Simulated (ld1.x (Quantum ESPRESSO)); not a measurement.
# Phosphorus: generating and testing a PAW potential, part 2 of 2

Do these settings give a usable potential? It is generated, then checked for transferability, scattering, ghosts and hardness.

ld1.x (Quantum ESPRESSO) 7.5; LDA (PW92), scalar-relativistic. Step numbers count through all parts.

## 3. Testing the new file in other configurations

File P.test.in:

```
 &input
   title='P', zed=15., rel=1, dft='PW', iswitch=2,
   config='[Ne] 3s2 3p3 3d-2'
 /
 &test
   file_pseudo='P.UPF', nconf=10,
   configts(1)='2s2 2p6 3s2 3p3',
   configts(2)='2s2 2p6 3s2 3p2',
   configts(3)='2s2 2p6 3s2 3p1',
   configts(4)='2s2 2p6 3s2 3p0',
   configts(5)='2s2 2p6 3s1 3p4',
   configts(6)='2s1 2p6 3s2 3p3',
   configts(7)='2s2 2p6 3s0 3p5',
   configts(8)='2s2 2p6 3s2 3p3.3',
   configts(9)='2s2 2p6 3s2 3p3', lsdts(9)=1,
   configts(10)='2s2 2p6 3s2 3p2', lsdts(10)=1
 /
```

Command:

```
$ ld1.x < P.test.in > P.test.out
```

P.test.out, the pseudopotential blocks:

```text
     ---------------------- Testing the pseudopotential ----------------------

     P
     scalar relativistic calculation

     atomic number is 15.00   valence charge is 13.00
     dft =SLA  PW   NOGX NOGC   lsd =0 sic =0 latt =0  beta=0.20 tr2=1.0E-14
     mesh =1147 r(mesh) = 101.18493 xmin = -7.00 dx = 0.01250

     n l     nl             e AE (Ry)        e PS (Ry)    De AE-PS (Ry)
     1 0     2S   1( 2.00)      -12.72605      -12.72561       -0.00045
     2 1     2P   1( 6.00)       -9.15187       -9.15138       -0.00050
     2 0     3S   1( 2.00)       -1.03020       -1.03014       -0.00006
     3 1     3P   1( 3.00)       -0.41135       -0.41133       -0.00003

     eps = 4.3E-15  iter =  6

     Etot =    -681.576847 Ry,    -340.788423 Ha,   -9273.325416 eV
     Etotps =  -267.035582 Ry,    -133.517791 Ha,   -3633.204180 eV

     Ekin =     257.666844 Ry,     128.833422 Ha,    3505.736003 eV
     Encl =    -655.660898 Ry,    -327.830449 Ha,   -8920.720974 eV
     Ehrt =     174.639019 Ry,      87.319510 Ha,    2376.084903 eV
     Ecxc =     -43.680547 Ry,     -21.840273 Ha,    -594.304112 eV
     (Ecc =      -6.024978 Ry,      -3.012489 Ha,     -81.974007 eV)

     ---------------------- End of pseudopotential test ----------------------

     ---------------------- Testing the pseudopotential ----------------------

     P
     scalar relativistic calculation

     atomic number is 15.00   valence charge is 13.00
     dft =SLA  PW   NOGX NOGC   lsd =0 sic =0 latt =0  beta=0.20 tr2=1.0E-14
     mesh =1147 r(mesh) = 101.18493 xmin = -7.00 dx = 0.01250

     n l     nl             e AE (Ry)        e PS (Ry)    De AE-PS (Ry)
     1 0     2S   1( 2.00)      -13.50690      -13.50497       -0.00193
     2 1     2P   1( 6.00)       -9.93438       -9.93235       -0.00203
     2 0     3S   1( 2.00)       -1.71406       -1.71378       -0.00027
     3 1     3P   1( 2.00)       -1.05108       -1.05092       -0.00016

     eps = 6.5E-15  iter = 14

     Etot =    -680.855466 Ry,    -340.427733 Ha,   -9263.510532 eV
     Etotps =  -266.314241 Ry,    -133.157121 Ha,   -3623.389842 eV
     dEtot_ae =       0.721381 Ry
     dEtot_ps =       0.721341 Ry,   Delta E=       0.000040 Ry

     Ekin =     256.987374 Ry,     128.493687 Ha,    3496.491348 eV
     Encl =    -645.446144 Ry,    -322.723072 Ha,   -8781.742159 eV
     Ehrt =     165.269408 Ry,      82.634704 Ha,    2248.604842 eV
     Ecxc =     -43.124879 Ry,     -21.562440 Ha,    -586.743872 eV
     (Ecc =      -6.024978 Ry,      -3.012489 Ha,     -81.974007 eV)

     ---------------------- End of pseudopotential test ----------------------

     ---------------------- Testing the pseudopotential ----------------------

     P
     scalar relativistic calculation

     atomic number is 15.00   valence charge is 13.00
     dft =SLA  PW   NOGX NOGC   lsd =0 sic =0 latt =0  beta=0.20 tr2=1.0E-14
     mesh =1147 r(mesh) = 101.18493 xmin = -7.00 dx = 0.01250

     n l     nl             e AE (Ry)        e PS (Ry)    De AE-PS (Ry)
     1 0     2S   1( 2.00)      -14.45522      -14.45260       -0.00263
     2 1     2P   1( 6.00)      -10.88600      -10.88360       -0.00239
     2 0     3S   1( 2.00)       -2.49986       -2.49942       -0.00043
     3 1     3P   1( 1.00)       -1.79267       -1.79235       -0.00032

     eps = 7.4E-16  iter = 12

     Etot =    -679.441064 Ry,    -339.720532 Ha,   -9244.266608 eV
     Etotps =  -264.900002 Ry,    -132.450001 Ha,   -3604.148131 eV
     dEtot_ae =       2.135783 Ry
     dEtot_ps =       2.135580 Ry,   Delta E=       0.000203 Ry

     Ekin =     255.588880 Ry,     127.794440 Ha,    3477.463865 eV
     Encl =    -632.817131 Ry,    -316.408566 Ha,   -8609.915688 eV
     Ehrt =     154.789926 Ry,      77.394963 Ha,    2106.024232 eV
     Ecxc =     -42.461676 Ry,     -21.230838 Ha,    -577.720539 eV
     (Ecc =      -6.024978 Ry,      -3.012489 Ha,     -81.974007 eV)

     ---------------------- End of pseudopotential test ----------------------

     ---------------------- Testing the pseudopotential ----------------------

     P
     scalar relativistic calculation

     atomic number is 15.00   valence charge is 13.00
     dft =SLA  PW   NOGX NOGC   lsd =0 sic =0 latt =0  beta=0.20 tr2=1.0E-14
     mesh =1147 r(mesh) = 101.18493 xmin = -7.00 dx = 0.01250

     n l     nl             e AE (Ry)        e PS (Ry)    De AE-PS (Ry)
     1 0     2S   1( 2.00)      -15.54896      -15.54867       -0.00030
     2 1     2P   1( 6.00)      -11.98495      -11.98606        0.00111
     2 0     3S   1( 2.00)       -3.36207       -3.36197       -0.00009
     3 1     3P   1( 0.00)       -2.61245       -2.61214       -0.00031

     eps = 3.3E-15  iter =  9

     Etot =    -677.244235 Ry,    -338.622117 Ha,   -9214.377230 eV
     Etotps =  -262.703400 Ry,    -131.351700 Ha,   -3574.261842 eV
     dEtot_ae =       4.332612 Ry
     dEtot_ps =       4.332182 Ry,   Delta E=       0.000430 Ry

     Ekin =     253.354861 Ry,     126.677430 Ha,    3447.068484 eV
     Encl =    -617.963935 Ry,    -308.981968 Ha,   -8407.827661 eV
     Ehrt =     143.632459 Ry,      71.816229 Ha,    1954.219154 eV
     Ecxc =     -41.726784 Ry,     -20.863392 Ha,    -567.721820 eV
     (Ecc =      -6.024978 Ry,      -3.012489 Ha,     -81.974007 eV)

     ---------------------- End of pseudopotential test ----------------------

     ---------------------- Testing the pseudopotential ----------------------

     P
     scalar relativistic calculation

     atomic number is 15.00   valence charge is 13.00
     dft =SLA  PW   NOGX NOGC   lsd =0 sic =0 latt =0  beta=0.20 tr2=1.0E-14
     mesh =1147 r(mesh) = 101.18493 xmin = -7.00 dx = 0.01250

     n l     nl             e AE (Ry)        e PS (Ry)    De AE-PS (Ry)
     1 0     2S   1( 2.00)      -12.83510      -12.82873       -0.00636  !
     2 1     2P   1( 6.00)       -9.25964       -9.25173       -0.00791  !
     2 0     3S   1( 1.00)       -1.08214       -1.08117       -0.00097
     3 1     3P   1( 4.00)       -0.45209       -0.45189       -0.00020

     eps = 1.9E-15  iter = 10

     Etot =    -680.952303 Ry,    -340.476152 Ha,   -9264.828071 eV
     Etotps =  -266.411384 Ry,    -133.205692 Ha,   -3624.711532 eV
     dEtot_ae =       0.624543 Ry
     dEtot_ps =       0.624198 Ry,   Delta E=       0.000345 Ry

     Ekin =     257.097871 Ry,     128.548935 Ha,    3497.994734 eV
     Encl =    -653.501007 Ry,    -326.750503 Ha,   -8891.334153 eV
     Ehrt =     173.587745 Ry,      86.793872 Ha,    2361.781582 eV
     Ecxc =     -43.595992 Ry,     -21.797996 Ha,    -593.153695 eV
     (Ecc =      -6.024978 Ry,      -3.012489 Ha,     -81.974007 eV)

     ---------------------- End of pseudopotential test ----------------------

     ---------------------- Testing the pseudopotential ----------------------

     P
     scalar relativistic calculation

     atomic number is 15.00   valence charge is 13.00
     dft =SLA  PW   NOGX NOGC   lsd =0 sic =0 latt =0  beta=0.20 tr2=1.0E-14
     mesh =1147 r(mesh) = 101.18493 xmin = -7.00 dx = 0.01250

     n l     nl             e AE (Ry)        e PS (Ry)    De AE-PS (Ry)
     1 0     2S   1( 1.00)      -14.91566      -14.77561       -0.14004  !
     2 1     2P   1( 6.00)      -11.41299      -11.25363       -0.15937  !
     2 0     3S   1( 2.00)       -1.94157       -1.91390       -0.02767  !
     3 1     3P   1( 3.00)       -1.22245       -1.22573        0.00328

     eps = 5.8E-15  iter = 19

     Etot =    -667.778312 Ry,    -333.889156 Ha,   -9085.586788 eV
     Etotps =  -253.284828 Ry,    -126.642414 Ha,   -3446.115648 eV
     dEtot_ae =      13.798535 Ry
     dEtot_ps =      13.750753 Ry,   Delta E=       0.047781 Ry

     Ekin =     244.421466 Ry,     122.210733 Ha,    3325.523457 eV
     Encl =    -610.294268 Ry,    -305.147134 Ha,   -8303.476531 eV
     Ehrt =     154.137653 Ry,      77.068827 Ha,    2097.149612 eV
     Ecxc =     -41.549679 Ry,     -20.774840 Ha,    -565.312187 eV
     (Ecc =      -6.024978 Ry,      -3.012489 Ha,     -81.974007 eV)

     ---------------------- End of pseudopotential test ----------------------

     ---------------------- Testing the pseudopotential ----------------------

     P
     scalar relativistic calculation

     atomic number is 15.00   valence charge is 13.00
     dft =SLA  PW   NOGX NOGC   lsd =0 sic =0 latt =0  beta=0.20 tr2=1.0E-14
     mesh =1147 r(mesh) = 101.18493 xmin = -7.00 dx = 0.01250

     n l     nl             e AE (Ry)        e PS (Ry)    De AE-PS (Ry)
     1 0     2S   1( 2.00)      -12.93730      -12.91998       -0.01732  !
     2 1     2P   1( 6.00)       -9.36042       -9.33926       -0.02116  !
     2 0     3S   1( 0.00)       -1.12962       -1.12690       -0.00271
     3 1     3P   1( 5.00)       -0.48953       -0.48893       -0.00060

     eps = 7.4E-15  iter = 13

     Etot =    -680.317155 Ry,    -340.158577 Ha,   -9256.186435 eV
     Etotps =  -265.777612 Ry,    -132.888806 Ha,   -3616.088632 eV
     dEtot_ae =       1.259692 Ry
     dEtot_ps =       1.257970 Ry,   Delta E=       0.001722 Ry

     Ekin =     256.577855 Ry,     128.288927 Ha,    3490.919553 eV
     Encl =    -651.499448 Ry,    -325.749724 Ha,   -8864.101561 eV
     Ehrt =     172.670941 Ry,      86.335471 Ha,    2349.307835 eV
     Ecxc =     -43.526960 Ry,     -21.763480 Ha,    -592.214459 eV
     (Ecc =      -6.024978 Ry,      -3.012489 Ha,     -81.974007 eV)

     ---------------------- End of pseudopotential test ----------------------

     ---------------------- Testing the pseudopotential ----------------------

     P
     scalar relativistic calculation

     atomic number is 15.00   valence charge is 13.00
     dft =SLA  PW   NOGX NOGC   lsd =0 sic =0 latt =0  beta=0.20 tr2=1.0E-14
     mesh =1147 r(mesh) = 101.18493 xmin = -7.00 dx = 0.01250

     n l     nl             e AE (Ry)        e PS (Ry)    De AE-PS (Ry)
     1 0     2S   1( 2.00)      -12.53071      -12.53065       -0.00006
     2 1     2P   1( 6.00)       -8.95630       -8.95624       -0.00007
     2 0     3S   1( 2.00)       -0.85132       -0.85131       -0.00001
     3 1     3P   1( 3.30)       -0.24498       -0.24497       -0.00000

     eps = 6.3E-15  iter = 15

     Etot =    -681.674941 Ry,    -340.837470 Ha,   -9274.660054 eV
     Etotps =  -267.133678 Ry,    -133.566839 Ha,   -3634.538841 eV
     dEtot_ae =      -0.098094 Ry
     dEtot_ps =      -0.098096 Ry,   Delta E=       0.000002 Ry

     Ekin =     257.750786 Ry,     128.875393 Ha,    3506.878095 eV
     Encl =    -658.188996 Ry,    -329.094498 Ha,   -8955.117502 eV
     Ehrt =     177.122897 Ry,      88.561449 Ha,    2409.879786 eV
     Ecxc =     -43.818364 Ry,     -21.909182 Ha,    -596.179219 eV
     (Ecc =      -6.024978 Ry,      -3.012489 Ha,     -81.974007 eV)

     ---------------------- End of pseudopotential test ----------------------

     ---------------------- Testing the pseudopotential ----------------------

     P
     scalar relativistic calculation

     atomic number is 15.00   valence charge is 13.00
     dft =SLA  PW   NOGX NOGC   lsd =1 sic =0 latt =0  beta=0.20 tr2=1.0E-14
     mesh =1147 r(mesh) = 101.18493 xmin = -7.00 dx = 0.01250

     n l     nl             e AE (Ry)        e PS (Ry)    De AE-PS (Ry)
     1 0     2S   1( 1.00)      -12.70675      -12.70765        0.00090
     2 1     2P   1( 3.00)       -9.13571       -9.13666        0.00095
     2 0     3S   1( 1.00)       -1.08546       -1.08556        0.00010
     3 1     3P   1( 3.00)       -0.46136       -0.46139        0.00003
     1 0     2S   2( 1.00)      -12.67771      -12.67862        0.00091
     2 1     2P   2( 3.00)       -9.09944       -9.10069        0.00124
     2 0     3S   2( 1.00)       -0.90636       -0.90645        0.00009
     3 1     3P   2( 0.00)       -0.30256       -0.30255       -0.00001

     eps = 5.6E-16  iter = 11

     Etot =    -681.694537 Ry,    -340.847268 Ha,   -9274.926668 eV
     Etotps =  -267.153310 Ry,    -133.576655 Ha,   -3634.805954 eV
     dEtot_ae =      -0.117690 Ry
     dEtot_ps =      -0.117728 Ry,   Delta E=       0.000038 Ry

     Ekin =     257.803996 Ry,     128.901998 Ha,    3507.602061 eV
     Encl =    -656.121508 Ry,    -328.060754 Ha,   -8926.987889 eV
     Ehrt =     174.995463 Ry,      87.497732 Ha,    2380.934573 eV
     Ecxc =     -43.831262 Ry,     -21.915631 Ha,    -596.354699 eV
     (Ecc =      -6.024978 Ry,      -3.012489 Ha,     -81.974007 eV)

     ---------------------- End of pseudopotential test ----------------------

     ---------------------- Testing the pseudopotential ----------------------

     P
     scalar relativistic calculation

     atomic number is 15.00   valence charge is 13.00
     dft =SLA  PW   NOGX NOGC   lsd =1 sic =0 latt =0  beta=0.20 tr2=1.0E-14
     mesh =1147 r(mesh) = 101.18493 xmin = -7.00 dx = 0.01250

     n l     nl             e AE (Ry)        e PS (Ry)    De AE-PS (Ry)
     1 0     2S   1( 1.00)      -13.50408      -13.50321       -0.00088
     2 1     2P   1( 3.00)       -9.93421       -9.93331       -0.00090
     2 0     3S   1( 1.00)       -1.76896       -1.76882       -0.00014
     3 1     3P   1( 2.00)       -1.10200       -1.10188       -0.00012
     1 0     2S   2( 1.00)      -13.48057      -13.47950       -0.00106
     2 1     2P   2( 3.00)       -9.90484       -9.90394       -0.00090
     2 0     3S   2( 1.00)       -1.62442       -1.62430       -0.00011
     3 1     3P   2( 0.00)       -0.96820       -0.96813       -0.00007

     eps = 5.4E-15  iter = 13

     Etot =    -680.921417 Ry,    -340.460709 Ha,   -9264.407847 eV
     Etotps =  -266.380175 Ry,    -133.190088 Ha,   -3624.286916 eV
     dEtot_ae =       0.655429 Ry
     dEtot_ps =       0.655407 Ry,   Delta E=       0.000022 Ry

     Ekin =     257.062362 Ry,     128.531181 Ha,    3497.511612 eV
     Encl =    -645.647214 Ry,    -322.823607 Ha,   -8784.477860 eV
     Ehrt =     165.409107 Ry,      82.704553 Ha,    2250.505548 eV
     Ecxc =     -43.204430 Ry,     -21.602215 Ha,    -587.826216 eV
     (Ecc =      -6.024978 Ry,      -3.012489 Ha,     -81.974007 eV)

     ---------------------- End of pseudopotential test ----------------------
```

Excitation and ionisation energies from 2s2 2p6 3s2 3p3, with the error of the potential. Spin-polarised rows fill open shells by Hund's rule and count from the unpolarised reference.

```tsv
valence configuration	charge	ΔE all-electron (eV)	error AE − PS (meV)
2s2 2p6 3s2 3p2	+1	9.815	+0.5
2s2 2p6 3s2 3p1	+2	29.059	+2.8
2s2 2p6 3s2 3p0	+3	58.948	+5.9
2s2 2p6 3s1 3p4	0	8.497	+4.7
2s1 2p6 3s2 3p3	+1	187.739	+650
2s2 2p6 3s0 3p5	0	17.139	+23
2s2 2p6 3s2 3p3.3	-0.3	-1.335	0.0
2s2 2p6 3s2 3p3 (spin-polarised)	0	-1.601	+0.5
2s2 2p6 3s2 3p2 (spin-polarised)	+1	8.918	+0.3
```

## 4. Scattering by logarithmic derivatives

Taken from the files of the generation run. The phase is arctan(r·u′/u) with u = r·R, unwrapped, with energies in Ry. A pole is an energy at which the radial function vanishes at the test radius. The pseudo phase is shifted by a multiple of π to meet the all-electron one at the reference energy. Levels narrower than the energy grid can be missing from the poles. Left out: p, where the overlap operator is not positive , so their phases aren't trusted. The last column is the largest difference on the grid between −1 and +1 Ry.

```tsv
channel	radius (bohr)	reference (Ry)	poles AE	poles PS	window around the reference with phases within 0.05 rad (Ry)	largest difference near zero (rad)
s	1.05	-1.03	-11.67	-11.67	the whole range	0.000
d	1.05	0.50	none	none	the whole range	0.000
```

Phases (rad) along the scan:

```csv
E (Ry),d AE,d PS,s AE,s PS
-15.00,1.331,1.331,1.019,1.019
-14.04,1.323,1.323,0.593,0.593
-13.08,1.315,1.315,-0.947,-0.947
-12.12,1.306,1.306,-1.485,-1.485
-11.16,1.296,1.296,-1.632,-1.632
-10.20,1.285,1.285,-1.703,-1.702
-9.24,1.272,1.272,-1.748,-1.748
-8.28,1.258,1.258,-1.784,-1.783
-7.32,1.242,1.242,-1.814,-1.814
-6.36,1.223,1.223,-1.843,-1.843
-5.40,1.201,1.201,-1.873,-1.873
-4.44,1.174,1.174,-1.905,-1.905
-3.48,1.142,1.142,-1.940,-1.940
-2.52,1.101,1.101,-1.981,-1.981
-1.56,1.050,1.050,-2.031,-2.031
-0.60,0.982,0.982,-2.092,-2.092
0.36,0.888,0.888,-2.172,-2.172
1.32,0.755,0.755,-2.277,-2.277
2.28,0.555,0.555,-2.423,-2.423
3.24,0.257,0.258,-2.628,-2.628
4.20,-0.139,-0.138,-2.908,-2.909
```

## 5. Plane-wave convergence, by spherical Bessel functions

A separate test, outside the generator: the pseudo-atom's Hamiltonian at the reference potential is diagonalised in spherical Bessel functions j_l(qr) that vanish at 20 bohr, with q² up to the cutoff.

No cutoffs are read. The overlap operator is not positive in p (lowest eigenvalue -0.116), so the test is not defined there. The ghost test is not conclusive.

## 6. Results

This closing draws on all 2 parts.

| quantity | value |
| --- | --- |
| cutoffs | not determined |
| bound ghosts | not determined |
| largest test error (AE − PS), unpolarised tests | +650 meV, for 2s1 2p6 3s2 3p3 |
| largest phase difference near zero energy, channels read | 0.000 rad |
| lowest eigenvalue of the overlap (Bessel basis) | -0.116 (p) |

**Reading.** The overlap operator is not positive definite in p, so a plane-wave run would break down once the basis is large enough. The worst unpolarised test, 2s1 2p6 3s2 3p3, is off by 650 meV on 187.7 eV; by total energies transferability rates as poor. That test lies far up in energy; among those under 40 eV, nearer to bonding, the largest error is 23 meV. No cutoffs are read. Ghosts could not be judged. Near zero energy the phases of the channels with partial waves that could be evaluated agree within 0.001 rad. All of this concerns the isolated atom, not yet a solid.

The run behind this took 2.8 s on one thread of Intel Xeon Platinum 8488C. The machine was shared, so the time is rough.
